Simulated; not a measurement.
## A log of run times: single point runs on Xeon 6975P-C cores

Program: an electronic-structure code. No other job shared the machine, and each run was timed once from launch to exit. Hardware: an Intel Xeon 6975P-C node (Granite Rapids, 96 cores, 192 hardware threads, 360 GiB). Times and memory are rounded to two significant figures, and ratios are formed from the unrounded values. A row is a single run, so small differences between rows aren't established. System services beside the runs took up to 2 cores (rounded up). Precision is the program's default, which can work at lower precision in parts of a run. The program fits or factors the two-electron integrals of a Gaussian basis by default. It has two schemes, and a run can build a set of factors by either or by both: the log gives each set's size, with a bound on the integrals' error for one scheme and none for the other.

```
                                system                level  atoms  basis functions                                        integral factors       basis                   typed settings                       flags  threads  SCF iterations  wall time  stage clocks  outside them  CPU time  host memory (GiB)          remarks
                 H6Si2 (silane series)                  PBE      8              168                                    930 (no error bound)  def2-tzvpp                                    --threads 1 --backend cpu        1              14      1.2 s         1.2 s       0.030 s     1.2 s               0.19                 
C15H14, SMILES CC1(C)c2ccccc2c2ccccc12                  PBE     29              280                                   3182 (no error bound)    def2-svp                                   --threads 12 --backend cpu       12              24      1.2 s         1.2 s       0.044 s      12 s               0.65  workers unbound
C15H14, SMILES CC1(C)c2ccccc2c2ccccc12                  PBE     29              681                                   3324 (no error bound)  def2-tzvpd                                   --threads 48 --backend cpu       48              24      2.9 s         2.8 s       0.095 s      94 s                2.4  workers unbound
                H20O10 (water cluster)              wB97M-V     30              580  2860 (no error bound) and 1219 (error up to 1.3e-5 eV)  def2-tzvpd          lower_state_search: off  --threads 32 --backend cpu       32              19      3.2 s         3.1 s        0.11 s      81 s                4.2  workers unbound
                H72O36 (water cluster)  B3LYP with gradient    108              468                            5009 (error up to 3.3e-4 eV)       6-31g  forces; lower_state_search: off  --threads 32 --backend cpu       32              23      5.2 s         5.0 s        0.10 s   2.2 min                3.3  workers unbound
               C80H162 (alkane series)                 PBE0    242             1930                           20112 (error up to 1.6e-3 eV)    def2-svp                                                --backend cpu       96              19       78 s          78 s        0.45 s    98 min                 87  workers unbound
```

The stage clocks are the program's own; these runs have one, the mean-field stage. The mean-field stage is one clock over all work up to the reference state: integrals, SCF. It also holds the gradient, which the log begins ahead of the stage's close and which has no clock of its own, so its share isn't known. Outside lie the rest of start-up and exit.

SCF iterations count the mean-field evaluations that the program logged over all starts and steps, those after a first convergence included. Functionals ending in -V hold the non-local VV10 term, a sum over pairs of grid points whose cost follows the grid and not the basis.

«workers unbound»: the program didn't bind its workers to cores in this run.

The rows are different systems and settings, so they are no series in one variable.

Question: How long does this run take? system: C52H106 (alkane series); level: PBE0; atoms: 158; basis functions: 1258; integral factors: 13112 (error up to 1.6e-3 eV); basis: def2-svp; flags: --backend cpu; threads: 96.

Answer: 24 s, in 18 SCF iterations, with 30 min of CPU time and 31 GiB of host memory. Remarks: workers unbound.
